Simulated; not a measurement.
# SiH₅F (built from SMILES F.[SiH4]): a barrier at many levels of theory

Aim: the barrier and energy of one elementary step (Si1–F7 formed, H2–H6 formed, Si1–H2 broken, H6–F7 broken) from LDA up to coupled cluster, on fixed structures, to see where each rung fails.

The runs use an electronic-structure code, Gaussian basis; single points in def2-TZVPP on PBE0-D4/def2-TZVP structures.

Levels: SPW92, PBE-D4, BLYP-D4, r2SCAN-D4, B97M-V, PBE0-D4, B3LYP-D4, r2SCAN0-D4, BHLYP-D4, CAM-B3LYP-D4, wB97X-V, wB97M-V, B2PLYP, PBE-QIDH, RPA on PBE, Hartree-Fock, MP2, CCSD, CCSD(T). The reference is CCSD(T) at the basis limit, from triple and quadruple zeta. Zero-point energies come from PBE0-D4 vibrations.

Cores are frozen in the correlated methods. B3LYP uses VWN-RPA correlation. B2PLYP carries no dispersion term here.

80 further runs of the same task are left out: 80 set aside as unsound or not needed.

**1. Start, saddle and end, as given**

Charge 0, multiplicity 1. The folders r, ts and p hold the start, the saddle and the end; their coordinates stand in the first inputs.

| pair | r (Å) | ts (Å) | p (Å) |
| --- | --- | --- | --- |
| Si1–F7 | 3.540 | 1.939 | 1.602 |
| H2–H6 | 1.780 | 0.971 | 0.747 |
| Si1–H2 | 1.495 | 1.696 | 4.218 |
| H6–F7 | 0.925 | 1.209 | 2.653 |

**2. SPW92/def2-TZVPP**

r/in.yaml

```yaml
crystal:
  periodic: [false, false, false]
  atoms:
    - {symbol: Si, position_ang: [-0.607846, 0.479564, -0.480633]}
    - {symbol: H, position_ang: [0.393021, -0.617633, -0.649350]}
    - {symbol: H, position_ang: [-1.241748, 0.709252, -1.800743]}
    - {symbol: H, position_ang: [-1.617401, 0.051913, 0.515759]}
    - {symbol: H, position_ang: [0.097529, 1.698672, -0.021150]}
    - {symbol: H, position_ang: [1.309976, -1.112428, 0.793798]}
    - {symbol: F, position_ang: [1.666370, -1.209240, 1.642219]}
basis:
  gaussian: {orbitals: def2-TZVPP}
hamiltonian: {xc: lda}
```

ts/in.yaml

```yaml
crystal:
  periodic: [false, false, false]
  atoms:
    - {symbol: Si, position_ang: [-0.326469, 0.323900, -0.062253]}
    - {symbol: H, position_ang: [0.591919, -0.894178, -0.803463]}
    - {symbol: H, position_ang: [-0.897663, 0.476976, -1.438330]}
    - {symbol: H, position_ang: [-1.478134, -0.093434, 0.762556]}
    - {symbol: H, position_ang: [0.319671, 1.624737, 0.204655]}
    - {symbol: H, position_ang: [0.926709, -0.941537, 0.107159]}
    - {symbol: F, position_ang: [0.863868, -0.496364, 1.229575]}
basis:
  gaussian: {orbitals: def2-TZVPP}
hamiltonian: {xc: lda}
```

p/in.yaml

```yaml
crystal:
  periodic: [false, false, false]
  atoms:
    - {symbol: Si, position_ang: [-0.648831, 0.830522, 0.437503]}
    - {symbol: H, position_ang: [1.611399, -2.187603, -1.453251]}
    - {symbol: H, position_ang: [-0.836923, 0.561652, -1.007204]}
    - {symbol: H, position_ang: [-1.902190, 0.574223, 1.184890]}
    - {symbol: H, position_ang: [-0.185223, 2.220885, 0.654619]}
    - {symbol: H, position_ang: [1.484670, -1.834520, -0.807531]}
    - {symbol: F, position_ang: [0.477000, -0.165058, 0.990876]}
basis:
  gaussian: {orbitals: def2-TZVPP}
hamiltonian: {xc: lda}
```

Each run has its own folder and the same command.

The run is started by

```
$ dft run in.yaml --threads 2 --pin off --events-out ev --progress --plain --max-ram 4352MiB
```

After this run come: PBE-D4/def2-TZVPP; BLYP-D4/def2-TZVPP; r2SCAN-D4/def2-TZVPP; B97M-V/def2-TZVPP; PBE0-D4/def2-TZVPP; B3LYP-D4/def2-TZVPP; r2SCAN0-D4/def2-TZVPP; BHLYP-D4/def2-TZVPP; CAM-B3LYP-D4/def2-TZVPP; wB97X-V/def2-TZVPP; wB97M-V/def2-TZVPP; B2PLYP/def2-TZVPP; PBE-QIDH/def2-TZVPP; RPA on PBE/def2-TZVPP; CCSD(T)/def2-TZVPP; MP2/def2-QZVPP; Vibrations of the start structure; Vibrations of the end structure.

Q: Predict the outcome of this session. Wanted: barrier, CCSD(T)/CBS; reverse barrier, CCSD(T)/CBS; step energy, CCSD(T)/CBS; barrier with zero-point energy; step energy with zero-point energy; imaginary mode at the saddle; largest T1 diagnostic.

As calculated:

```
                          quantity       value
              barrier, CCSD(T)/CBS    1.542 eV
      reverse barrier, CCSD(T)/CBS    2.600 eV
          step energy, CCSD(T)/CBS   -1.058 eV
    barrier with zero-point energy    1.509 eV
step energy with zero-point energy   -1.156 eV
      imaginary mode at the saddle  1132i cm⁻¹
             largest T1 diagnostic       0.013
```

The functionals run from B2PLYP, off by -0.046 eV, to SPW92, off by -0.646 eV, against CCSD(T)/CBS. By rung, the mean size of the error is: LDA 0.646, GGA 0.282, meta-GGA 0.198, hybrid 0.119, range-separated hybrid 0.105, double hybrid 0.047 eV. PBE-D4 gives a barrier 0.349 eV too low, outside chemical accuracy (1 kcal/mol, 0.043 eV). Every functional without exact exchange puts the barrier too low, the usual mark of self-interaction error, which favours the spread-out density of a saddle. The barrier rises with the share of exact exchange, from BLYP-D4 through B3LYP-D4 to BHLYP-D4 (-0.214, -0.091, +0.097 eV). Hartree-Fock, with no correlation, is off by +0.598 eV. Zero-point motion lowers the barrier by 0.033 eV.

Run times: 136 of the runs behind this (inputs of 2 to 7 atoms) needed 0.1 to 30 s of wall time each (median 1.1 s), on 2 threads of Arm Neoverse V1. For example: BLYP-D4/def2-TZVPP (7 runs, 2 to 7 atoms), 0.1 to 1 s each; PBE0-D4/def2-TZVPP (7 runs, 2 to 7 atoms), 0.1 to 1.3 s each; CAM-B3LYP-D4/def2-TZVPP (7 runs, 2 to 7 atoms), 0.15 to 1.4 s each; wB97X-V/def2-TZVPP (7 runs, 2 to 7 atoms), 0.2 to 3.8 s each; CCSD(T)/def2-TZVPP (7 runs, 2 to 7 atoms), 0.1 to 10 s each; PBE0-D4/def2-TZVP (2 runs, 7 atoms), 17 to 23 s each. The times give a sense of scale, and aren't a controlled comparison. The hosts were shared, and the program was a development build.
